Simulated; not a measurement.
# Bi (buckled honeycomb monolayer, one sheet): testing the settings of Wannier runs

Aim: run 2 Wannier inputs for Bi (buckled honeycomb monolayer, one sheet) as typed, and read from each log whether it ends well.

Method: plane waves, PAW; the settings change from run to run, as each input shows.

1 further run of the same task is left out (it didn't finish).

## (1) The structure to begin with

Symmetry: P-3m1, No. 164, trigonal system. Conventional cell: a = 4.315 Å, b = 4.315 Å, c = 27.053 Å, α = 90.00°, β = 90.00°, γ = 120.00°. Bi (site symmetry 3m) is surrounded by 3 Bi at 3.02 Å.

Structure file:

```
Bi
1.0
     4.31490    0.00000    0.00000
    -2.15745    3.73681    0.00000
     0.00000    0.00000   27.05307
Bi
2
Direct
  0.33333 0.66667 0.31274
  0.66667 0.33333 0.37577
```

Cell and atoms come from an earlier r2SCAN relaxation. The cell holds one sheet and vacuum, and is periodic in the plane alone; ε, where given, is a mean over the whole height of the cell, so ε₂ and ε₁ − 1 scale inversely with that height and aren't the sheet's own values. No run includes spin-orbit coupling, which matters for Bi.

## (2) Run 1

File input.yaml:

```yaml
crystal:
  lattice:
    - [4.3148968673, 0.0, 0.0]
    - [-2.1574484337, 3.7368103018, 0.0]
    - [0.0, 0.0, 27.0530695984]
  atoms:
    - { symbol: Bi, position: [0.3333333333, 0.6666666667, 0.3127438476] }
    - { symbol: Bi, position: [0.6666666667, 0.3333333333, 0.3757745008] }
  periodic: [true, true, false]
kpoints:
  mp_grid: { grid: [6, 6, 1] }
  band_path:
    path:
      - [0, 0, 0]
      - [0.5, 0, 0]
      - [0.3333333333333, 0.3333333333333, 0]
      - [0, 0, 0]
    npoints: 10
hamiltonian:
  xc: pbe
scf:
  occupations: { method: fixed }
  n_extra_bands: 6
output:
  forces: false
  stress: false
  eigenvalues: true
  wannier:
    kmesh: [6, 6, 1]
    projections: [{ site: 0, l: s, shell: 6 }, { site: 0, l: p, shell: 6 }]
    minimise: true
    write_hr: true
    conv_tol: 1.0e-08
    max_iter: 3
```

On the command line:

```sh
$ dft run input.yaml --threads 4 --pin off --max-ram 5529MiB --backend cpu --events-out ev --progress --plain --runs-dir out
```

The program printed:

```text
Error: invalid value for `output.wannier.max_iter`: must be ≥ 5; got 3
```

Wall time 0.07 s (4 threads of Arm Neoverse N1, shared host); peak memory 0.089 GiB.

Refused before any calculation. The last message names the cause.

## (3) Run 2

Edit input.yaml of step 2 so:

```diff
@@ -22,3 +22,3 @@
   occupations: { method: fixed }
-  n_extra_bands: 6
+  n_extra_bands: 8
 output:
@@ -29,3 +29,3 @@
     kmesh: [6, 6, 1]
-    projections: [{ site: 0, l: s, shell: 6 }, { site: 0, l: p, shell: 6 }]
+    projections: [{ species: Bi, l: s, shell: 6 }, { species: Bi, l: p, shell: 6 }]
     minimise: true
@@ -33,2 +33,4 @@
     conv_tol: 1.0e-08
-    max_iter: 3
+    max_iter: 1000
+    disentanglement: { window: [-30.17, 12.42], frozen_window: [-12.17, -2.08] }
+    stability_check: false
```

On the command line:

```sh
$ dft run input.yaml --threads 4 --pin off --max-ram 5529MiB --backend cpu --events-out ev --progress --plain --runs-dir out
```

The program printed:

```text
Warning: RAYON_NUM_THREADS=4 ignored (pool sized by the plan → 4); use --threads N
scf.n_extra_bands = 8 over 15 filled bands (N_el = 30.0): the run solves 23 bands
Engine: dft, aarch64-unknown-linux-gnu
Pseudopotentials: kind: paw
Pseudopotential: Bi, paw, valence charge 15, recommended cutoff 420 eV (normal), Bi.paw
Functional definition: PBE
  parameter kappa = 0.804
  parameter beta = 0.06672455060314922
  exchange = pbe_x(kappa = kappa, mu = beta*pi^2/3)
  correlation = pbe_c(beta = beta)
Crystal: 2 atoms, lattice volume = 436.202 Å³
Basis set: ecut = 420 eV, 8473 PW (Γ)
Bands: 23, of which v1, the nominal top of the filled ones, is band 15 counted from 1 (14 counted from 0)
Symmetry: 12 space group operations
Space group: P-3m1 (ITA 164), of the structure as read, at distance tolerance 7.6e-5 Å
k-points: 7 of 36
Non-local potential: Bi, projectors of the file, l = 0: 2, l = 1: 2, l = 2: 2, l = 3: 2
PAW form: soft (Blöchl's): semilocal exchange-correlation on the pseudo side does not see the compensation charge
PAW one-centre angular grid: Bi, 590 points (default); XC on 64 Gauss nodes
Initial density: superposition of atomic densities (neutral atoms: chi_scale 0, normalization atom), corrected by the library's trained network
Initial wavefunctions: pseudopotential atomic-orbital guess
Functional: x = pbe(κ = 0.804, μ = 0.2195149727645171), c = pbe(β = 0.06672455060314922)
SCF iter   1: F=—  HF=-24792.853823 eV  |F-HF|=—  |Δ(HF+E_count)|=         —  Δρ=5.05e-4  dr2=1.44e-3  ethr=1.77e-3  ⟨swp⟩=7.9  Hψ=824  notcnv=0  defer=38
preconditioner: auto → Resta (q_TF=auto, 1.746 Å⁻¹)  ε∞=1.4  [insulator: Δε(μ)=0.608 eV  Ē_g=8.901 eV  n_scr=44 (ndim 8)  ℏωp=5.3 eV  f_vac=0.773  ε∞_Penn≈1.4  vacuum switching on, ρ_ref=5.7e-3 e/Å³]
SCF iter   2: F=—  HF=-24792.856156 eV  |F-HF|=—  |Δ(HF+E_count)|=   2.33e-3  Δρ=2.63e-4  dr2=3.76e-4  ethr=4.81e-6  ⟨swp⟩=4.3  Hψ=424  notcnv=0  defer=41
SCF iter   3: F=—  HF=-24792.858042 eV  |F-HF|=—  |Δ(HF+E_count)|=   1.89e-3  Δρ=8.69e-5  dr2=8.95e-5  ethr=1.25e-6  ⟨swp⟩=4.3  Hψ=323  notcnv=0  defer=40
SCF iter   4: F=—  HF=-24792.857944 eV  |F-HF|=—  |Δ(HF+E_count)|=   9.73e-5  Δρ=1.82e-5  dr2=2.36e-6  ethr=2.98e-7  ⟨swp⟩=2.3  Hψ=281  notcnv=0  defer=40
iter 5 did not close the SCF: its close was put off for the readings that it lacked (scf_convergence_deferred on its scf_iter line)
SCF iter   5: F=-24792.857947 eV  HF=-24792.857947 eV  |F-HF|=2.17e-7  |Δ(HF+E_count)|=   2.38e-6  Δρ=3.93e-6  dr2=5.11e-8  ethr=7.88e-9  ⟨swp⟩=3.1  Hψ=275  notcnv=0  defer=41
SCF iter   6: F=-24792.857947 eV  HF=-24792.857947 eV  |F-HF|=2.79e-8  |Δ(HF+E_count)|=   2.12e-7  Δρ=1.04e-6  dr2=3.16e-9  ethr=1.70e-10  ⟨swp⟩=19.7  Hψ=1520  notcnv=0
SCF 1 converged in 6 iterations: F = -24792.857947 eV  dr2 = 3.16e-9
NSCF: frozen V_eff on 31 k-points
NSCF: frozen V_eff on 10 k-points
the Wannier pass solved 10 of the 36 points of its mesh, and has the states at the others by symmetry: states obtained by the crystal's operations at points that were solved too leave a residual of 3.07e-13 eV (read by the count's bands and the next), within 6.67e-6 eV
NSCF: frozen V_eff on 10 k-points
the Wannier pass solved 10 of the 36 points of its mesh, and has the states at the others by symmetry: states obtained by the crystal's operations at points that were solved too leave a residual of 2.68e-13 eV (read by the count's bands and the next), within 6.67e-6 eV
NSCF: frozen V_eff on 10 k-points
the Wannier pass solved 10 of the 36 points of its mesh, and has the states at the others by symmetry: states obtained by the crystal's operations at points that were solved too leave a residual of 3.45e-13 eV (read by the count's bands and the next), within 6.67e-6 eV
NSCF: frozen V_eff on 10 k-points
the Wannier pass solved 10 of the 36 points of its mesh, and has the states at the others by symmetry: states obtained by the crystal's operations at points that were solved too leave a residual of 3.24e-13 eV (read by the count's bands and the next), within 6.67e-6 eV
NSCF: frozen V_eff on 10 k-points
the Wannier pass solved 10 of the 36 points of its mesh, and has the states at the others by symmetry: states obtained by the crystal's operations at points that were solved too leave a residual of 5.90e-13 eV (read by the count's bands and the next), within 6.67e-6 eV
SCF converged after 6 iterations
Free energy (F): -24792.857947 eV
Harris-Foulkes:  -24792.857947 eV  (|F-HF|=2.79e-8)
Internal energy: -24792.857947 eV  (E = F + TS)
E sigma→0 (E₀):  -24792.857947 eV
Fermi energy:    -4.174305 eV
--- Per-component energies (eV) ---
  E_band       = -624.477935
  E_kinetic    = 604.725738
  E_local      = -31581.464207  (includes V_loc(G=0)·N_el)
  E_nonlocal   = 1118.317694
  E_hartree    = 15046.551651
  E_xc         = -301.307861
  E_vxc        = -286.793706  (∫ρ·V_xc dr)
  E_paw        = -21326.643547  (= ΣΔE_a)
  E_vpaw       = -572.366924  (= ΣTr[D̂ρ^β])
  E_aug_tail   = -0.000872  (compensation charges beyond the density's cutoff)
  E_ewald      = 11646.963458
  E_smearing   = -0.000000  (= −TS)
  E_closure    = 0.000000  (closes the sum)
  Σ components = -24792.857947   (vs F -24792.857947, Δ=0.00e0)
--- Band table (eV; the first three rows and the last of 7) ---
  k-point 0: bands = ["-26.7892", "-26.7892", "-26.6522", "-26.6522", "-26.6284", "-26.4638", "-26.4638", "-26.4478", "-26.3463", "-26.3463", "-16.5900", "-12.5356", "-4.9312", "-4.1743", "-4.1743", "-3.5836", "-1.5615 (-1.5615°)", "-1.5615 (-1.5615°)", "-0.3842 (-0.3930°)", "-0.3258 (-0.3375°)", "0.6957", "0.7189", "1.5708"]
  k-point 1: bands = ["-26.7855", "-26.7659", "-26.6522", "-26.6369", "-26.6177", "-26.4740", "-26.4680", "-26.4516", "-26.3768", "-26.3480", "-16.3390", "-12.6456", "-5.9031", "-4.8925", "-4.6776", "-2.8757", "-1.6601 (-1.6601°)", "-1.1579 (-1.1579°)", "-0.0723 (-0.0813°)", "0.0795 (0.0594°)", "1.0009", "1.0908", "2.0924"]
  k-point 2: bands = ["-26.7779", "-26.7035", "-26.6558", "-26.5975", "-26.5824", "-26.5035", "-26.4922", "-26.4662", "-26.4405", "-26.3513", "-15.6546", "-13.1351", "-7.0668", "-5.3636", "-5.3396", "-3.1659", "-1.4367", "-0.8812", "0.5610 (0.5584°)", "0.7535 (0.7486°)", "1.5652", "1.7809", "2.2930"]
  k-point 6: bands = ["-26.7722", "-26.6074", "-26.5975", "-26.5975", "-26.5815", "-26.5815", "-26.5003", "-26.4832", "-26.4832", "-26.3623", "-14.3335", "-14.3335", "-7.4090", "-6.1592", "-6.1592", "-2.7508", "-1.0556", "-1.0556", "1.9336 (1.9335°)", "2.4319 (2.4317°)", "2.4319 (2.4317°)", "3.0077", "3.0499"]
  ° read free of the cell's end (the report's vacuum.weakly_bound_levels)
Wannier search: line search 1 of at most 1000: gauge-dependent spread (as the search counts it) 7.6413605 Å², largest recent change 1.2e0 Å² against conv_tol 1.0e-8 Å², 0 stops escaped
Error: SIGTERM received: the Wannier search was stopped at its caller's word behind line search 1: <dir> holds where it stood, and nothing that is built on its gauge is written. Resuming <dir> runs the last step again and searches again from the start, under the same keys: give the resume the same folder of runs. To search under another output.wannier.max_iter or output.wannier.conv_tol, run a new deck (if it sets checkpoint.write, name a new directory there). To start the new run from the state saved in <dir>, also set its checkpoint.read to <dir>, and undo that if the read is refused. To keep that state, leave out scf.initial_density.shell_occupations, unless hamiltonian.hubbard.ns_hold holds the DFT+U occupations to the end of the run. An SCF from a saved state can take far more iterations than one without it, or converge too soon for its stability to be judged, sometimes with no warning (see scf.lower_state_search). Where the energy matters, or where such an SCF ran out of iterations, give the new run no checkpoint.read. Where the new deck can also take checkpoint.post_process_only, which is refused beside some keys, it makes no SCF (the manual, 'Signals while the output is written')
Name the folder of runs with --runs-dir
```

Wall time 95 s (4 threads of Arm Neoverse N1, shared host).

The run hit its time limit.

## (4) Summary

| run | settings | ended | fault | time |
| --- | --- | --- | --- | --- |
| 1 | PBE, 4 functions, 6×6×1 | refused | see the message | 0.07 s |
| 2 | PBE, 8 functions, 6×6×1, window -30.17 to 12.42 eV, frozen -12.17 to -2.08 eV | out of time |  | 95 s |

1 refused, 1 out of time. No run passed without a fault or warning, so no result is quoted.
